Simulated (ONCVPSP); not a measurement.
# Antimony: generating and testing an ONCV potential

Aim: build the potential from the settings below, then test how well it stands in for the atom: other configurations, scattering, ghost states and the plane-wave cutoff that it needs.

Program: ONCVPSP 4.0.1. Reference atom: PBE, scalar-relativistic, spherical and spin-unpolarised. All values are calculated.

**1. The design**

Typed settings, in words:

```json
{
  "element": "antimony (Sb, Z = 51)",
  "type": "optimised norm-conserving Vanderbilt (ONCV)",
  "frozen core": "[Kr]",
  "valence charge": "15",
  "reference configuration": "4d10 5s2 5p3",
  "partial waves": "5s: rc 1.45 bohr, ncon 3, nbas 7, qcut 4 1/bohr, 2 projectors, debl 0.8 Ha; 5p: rc 2.60 bohr, ncon 4, nbas 7, qcut 2.7 1/bohr, 1 projector; 4d: rc 1.40 bohr, ncon 4, nbas 8, qcut 11.5 1/bohr, 1 projector",
  "local potential": "polynomial inside 1.15 bohr (lpopt 5, dvloc0 4 Ha)",
  "core correction": "not asked for"
}
```

**2. Generating the potential**

The input, Sb.dat:

```
# ATOM AND REFERENCE CONFIGURATION
# atsym  z   nc   nv     iexc    psfile
  Sb 51.00    8    3        4      upf
#
#   n    l    f
    1    0    2.00
    2    0    2.00
    2    1    6.00
    3    0    2.00
    3    1    6.00
    3    2   10.00
    4    0    2.00
    4    1    6.00
    4    2   10.00
    5    0    2.00
    5    1    3.00
#
# PSEUDOPOTENTIAL AND OPTIMIZATION
# lmax
    2
#
#   l,   rc,      ep,       ncon, nbas, qcut
    0    1.45    0.00    3    7    4.00
    1    2.60    0.00    4    7    2.70
    2    1.40    0.00    4    8   11.50
#
# LOCAL POTENTIAL
# lloc, lpopt,  rc(5),   dvloc0
    4    5    1.15    4.00
#
# VANDERBILT-KLEINMAN-BYLANDER PROJECTORs
# l, nproj, debl
    0    2    0.80
    1    1    0.50
    2    1    1.00
#
# MODEL CORE CHARGE
# icmod, fcfact, rcfact
    0    0.00    0.00
#
# LOG DERIVATIVE ANALYSIS
# epsh1, epsh2, depsh
   -3.00    5.00    0.02
#
# OUTPUT GRID
# rlmax, drl
    6.00    0.01
#
# TEST CONFIGURATIONS
# ncnf
    4
# nvcnf
#   n    l    f
    3
    4    2   10.00
    5    0    2.00
    5    1    2.00
#
    3
    4    2   10.00
    5    0    2.00
    5    1    1.00
#
    3
    4    2   10.00
    5    0    2.00
    5    1    0.00
#
    3
    4    2   10.00
    5    0    0.00
    5    1    5.00
#
```

Command:

```
$ oncvpsp.x < Sb.dat > Sb.out
```

Output in Sb.out (without the consistency checks and plot data):

```text
ONCVPSP  (Optimized Norm-Conservinng Vanderbilt PSeudopotential)
scalar-relativistic version 4.0.1

#   n    l    f        energy (Ha)
    1    0    2.00    -1.1137177E+03
    2    0    2.00    -1.6947481E+02
    2    1    6.00    -1.5214197E+02
    3    0    2.00    -3.3226150E+01
    3    1    6.00    -2.7576610E+01
    3    2   10.00    -1.8957814E+01
    4    0    2.00    -5.4695594E+00
    4    1    6.00    -3.7406078E+00
    4    2   10.00    -1.2313839E+00
    5    0    2.00    -4.7152657E-01
    5    1    3.00    -1.7742736E-01

Reference configufation results
  iterations    25
  all-electron total energy (Ha)   -6.48145081D+03

Begin loop to  construct optimized pseudo wave functions
and semi-local pseudopoentials for all angular momenta

   Wellstate for l =  0  n =  6
     eigenvalue =   0.3285
     asymptotic potential =   0.8285
     half-point radius =  5.2350

Calculating optimized projector #   1

 for l=   0

    Fraction of norm inside rc  0.131193
    Optimizing pswf for qcut=   3.99 a_B^-1,  ecut=   7.95 Ha
    Residual kinetic energy error=  1.31D-02 Ha

    Energy error per electron        Cutoff
         Ha          eV             Ha
         0.01000     0.27211       11.37
         0.00100     0.02721       71.68
         0.00010     0.00272       84.93
         0.00001     0.00027      140.26

Calculating optimized projector #   2

 for l=   0

    Fraction of norm inside rc  0.056879
    Optimizing pswf for qcut=   3.99 a_B^-1,  ecut=   7.95 Ha
    Residual kinetic energy error=  2.34D-03 Ha

    Energy error per electron        Cutoff
         Ha          eV             Ha
         0.01000     0.27211        4.71
         0.00100     0.02721       38.24
         0.00010     0.00272      105.91
         0.00001     0.00027      134.30

Calculating optimized projector #   1

 for l=   1

    Fraction of norm inside rc  0.451337
    Optimizing pswf for qcut=   2.70 a_B^-1,  ecut=   3.65 Ha
    Residual kinetic energy error=  1.57D-03 Ha

    Energy error per electron        Cutoff
         Ha          eV             Ha
         0.01000     0.27211        1.48
         0.00100     0.02721        4.70
         0.00010     0.00272       18.75
         0.00001     0.00027       22.82

Calculating optimized projector #   1

 for l=   2

    Fraction of norm inside rc  0.832369
    Optimizing pswf for qcut=  11.49 a_B^-1,  ecut=  66.00 Ha
    Residual kinetic energy error=  2.22D-07 Ha

    Energy error per electron        Cutoff
         Ha          eV             Ha
         0.01000     0.27211       36.17
         0.00100     0.02721       45.19
         0.00010     0.00272       52.23
         0.00001     0.00027       57.90

Construct Vanderbilt / Kleinmman-Bylander projectors

B matrix Hermiticity error, ll=   0
   1   2    4.3367E-05

  Orthonormal projector coefficients -1.1390E+02  5.9734E+00

Pseudoatom total energy  -80.494177

Diagnostic tests using Vanderbilt-Kleinman-Bylander pseudopotentials
  1 or more projectors used as specified by nproj input data

   l    rcore       rmatch      e in        delta e   norm test  slope test

   0   1.4500449   1.4940714  -0.4715266  -0.0000645   0.9999279   1.0002163
   0   1.4500449   1.4940714   0.3284734  -0.0002826   1.0001833   1.0001833

   1   2.6060550   2.6851804  -0.1774274  -0.0000005   0.9999992   1.0000070

   2   1.4073158   1.4500449  -1.2313839  -0.0000101   0.9999927   1.0000146

 Testing for bound ghosts
   n   l    E NL Schr. Eq   E Basis Diag.   E Cutoff

       0                      -63.670386    122.99  WARNING - GHOST(-)
       0                       -3.885665    122.99  WARNING - GHOST(-)
   1   0       -0.471591       -0.444325    122.99

   2   1       -0.177428       -0.175728     22.59

   3   2       -1.231394       -1.231236    130.80

 Testing for highly-localized positive-energy ghosts
       l    <radius>/rc     E Basis Diag.   E Cutoff

       0        0.515484       20.589533    122.99  WARNING - GHOST(+)

       0        0.772109       42.274076    122.99  WARNING - GHOST(+)

Test configuration 0

   n   l     f        eae           eps        diff
   1   0  2.0000-1113.71769235
   2   0  2.0000 -169.47480926
   2   1  6.0000 -152.14197159
   3   0  2.0000  -33.22614957
   3   1  6.0000  -27.57660970
   3   2 10.0000  -18.95781436
   4   0  2.0000   -5.46955942
   4   1  6.0000   -3.74060781
   4   2 10.0000   -1.23138386   -1.23139397   -1.01D-05
   5   0  2.0000   -0.47152657   -0.47159108   -6.45D-05
   5   1  3.0000   -0.17742736   -0.17742789   -5.33D-07

    Total energies and differences
      AE_ref= -6.48145081D+03  AE_tst= -6.48145081D+03  dif=  0.00D+00
      PS_ref= -8.04941768D+01  PS_tst= -8.04941768D+01  dif= -2.85D-11
      PSP excitation error=  2.85D-11

Test configuration 1

psatom: WARNING lschvkbb convergence error n,l,iter=   2   1   8
ea(ii),et,emin,emax -1.992369E-01 -2.191606E-01 -2.191606E-01 -2.191606E-01
run_config: WARNING for fully non-local PS atom, stg. 1
 WARNING no output for configuration 2

Test configuration 2

psatom: WARNING lschvkbb convergence error n,l,iter=   2   1   6
ea(ii),et,emin,emax -2.005928E-01 -2.206521E-01 -2.206521E-01 -2.206521E-01
run_config: WARNING for fully non-local PS atom, stg. 1
 WARNING no output for configuration 3

Test configuration 3

psatom: WARNING lschvkbb convergence error n,l,iter=   2   1   6
ea(ii),et,emin,emax -2.126363E-01 -2.338999E-01 -2.338999E-01 -2.338999E-01
run_config: WARNING for fully non-local PS atom, stg. 1
 WARNING no output for configuration 4

Test configuration 4

psatom: WARNING lschvkbb convergence error n,l,iter=   2   1   6
ea(ii),et,emin,emax -1.800223E-01 -1.980245E-01 -1.980245E-01 -1.980245E-01
run_config: WARNING for fully non-local PS atom, stg. 1
 WARNING no output for configuration 5
```

It took 2.7 s on 1 thread, shared host.

Partial waves on a coarse radial grid (AE all-electron, PS pseudo):

```
r (bohr)    4d AE   4d PS
   0.130  -0.4533  0.0211
   0.260  -0.4678  0.1471
   0.390   0.0644  0.3989
   0.520   0.5922  0.7014
   0.650   0.9227  0.9470
   0.780   1.0597  1.0702
   0.910   1.0638  1.0730
   1.040   0.9931  0.9980
   1.170   0.8880  0.8891
   1.300   0.7728  0.7728
   1.430   0.6607  0.6607
   1.560   0.5580  0.5580
   1.690   0.4674  0.4674
   1.820   0.3892  0.3892
   1.950   0.3227  0.3228
   2.080   0.2668  0.2668
   2.210   0.2199  0.2199
   2.340   0.1809  0.1809
   2.470   0.1486  0.1486
   2.600   0.1219  0.1219
   2.730   0.0999  0.0999
   2.860   0.0818  0.0818
   2.990   0.0669  0.0669
   3.120   0.0547  0.0547
   3.250   0.0446  0.0446
   3.380   0.0365  0.0365
```

**3. Transferability, from the output's test configurations**

4 tests gave no usable energy difference (4d10 5s2 5p2; 4d10 5s2 5p1; 4d10 5s2 5p0; 4d10 5s0 5p5).

**4. Does it scatter like the atom?**

Taken from the files of the generation run. The phase is arctan(r·R′/R) of the radial function R, unwrapped, with energies in Ha. A pole is an energy at which the radial function vanishes at the test radius. The pseudo phase is shifted by a multiple of π to meet the all-electron one at the reference energy. Levels narrower than the energy grid can be missing from the poles. The last column is the largest difference on the grid between −0.5 and +0.5 Ha.

```tsv
channel	radius (bohr)	reference (Ha)	poles AE	poles PS	window around the reference with phases within 0.05 rad (Ha)	largest difference near zero (rad)
s	1.47	-0.47	none	none	the whole range	0.000
p	2.64	-0.18	0.70, 4.83	0.77, 4.52	below 1.6	0.020
d	1.42	-1.23	-0.21	-0.20	below 2.9	0.003
```

Phases (rad) along the scan:

```
E (Ha)    p AE    p PS    d AE    d PS
 -2.98   1.371   1.369   0.872   0.874
 -2.54   1.346   1.344   0.575   0.578
 -2.10   1.310   1.308  -0.064  -0.060
 -1.66   1.253   1.249  -0.830  -0.830
 -1.22   1.142   1.134  -1.233  -1.233
 -0.78   0.828   0.806  -1.428  -1.428
 -0.34  -0.491  -0.511  -1.544  -1.542
  0.10  -1.311  -1.299  -1.625  -1.623
  0.54  -1.524  -1.509  -1.692  -1.688
  0.98  -1.642  -1.621  -1.754  -1.748
  1.42  -1.763  -1.729  -1.819  -1.811
  1.86  -2.004  -1.920  -1.895  -1.881
  2.30  -3.128  -2.785  -1.994  -1.971
  2.74  -4.273  -4.241  -2.135  -2.094
  3.18  -4.505  -4.512  -2.358  -2.281
  3.62  -4.596  -4.611  -2.732  -2.585
  4.06  -4.650  -4.668  -3.265  -3.051
  4.50  -4.688  -4.711  -3.750  -3.562
  4.94  -4.720  -4.752  -4.056  -3.929
```

**5. Plane-wave cutoff and ghosts**

Read off the output, the cutoffs (Ha) at which the residual kinetic energy of the hardest occupied pseudo-wave falls to 1 and 0.1 mHa per electron: 72 Ha and 85 Ha.

The program's own ghost test: GHOST(-) flagged for s at -1732.6 eV, s at -105.7 eV; GHOST(+) flagged for s at 560.3 eV, s at 1150.3 eV.

Cutoff (Ha) at which the first wave of each channel reaches a given error (Ha per electron):

| error | s | p | d |
| --- | --- | --- | --- |
| 1.0e-02 | 11.4 | 1.5 | 36.2 |
| 3.2e-03 | 44.6 | 1.9 | 41.0 |
| 1.0e-03 | 71.7 | 4.7 | 45.2 |
| 3.2e-04 | 78.8 | 15.1 | 48.9 |
| 1.0e-04 | 84.9 | 18.8 | 52.2 |
| 3.2e-05 | 107.0 | 21.0 | 55.4 |
| 1.0e-05 | 140.3 | 22.8 | 57.9 |

**6. Summary of results**

| quantity | value |
| --- | --- |
| cutoffs for 1 and 0.1 mHa per electron, occupied waves | 72 Ha and 85 Ha |
| bound ghosts | s at -1732.56 eV, s at -105.73 eV |
| GHOST(+) flags | s at 560 eV, s at 1150 eV |
| configuration tests | no usable energy difference |
| largest phase difference near zero energy, channels read | 0.020 rad |

A bound ghost (s) makes it unfit for use: electrons can fall into a state that the atom doesn't have. Of the tests 4 gave no usable energy difference, which is a warning in itself. It counts as very hard, with 72 Ha needed at the looser tolerance. At the looser tolerance the 5s wave is the slowest; 4d needs 45 Ha. Near zero energy the phases of the channels with partial waves agree within 0.020 rad. The program also flags highly localised states, GHOST(+) (s). All of this concerns the isolated atom, not yet a solid.
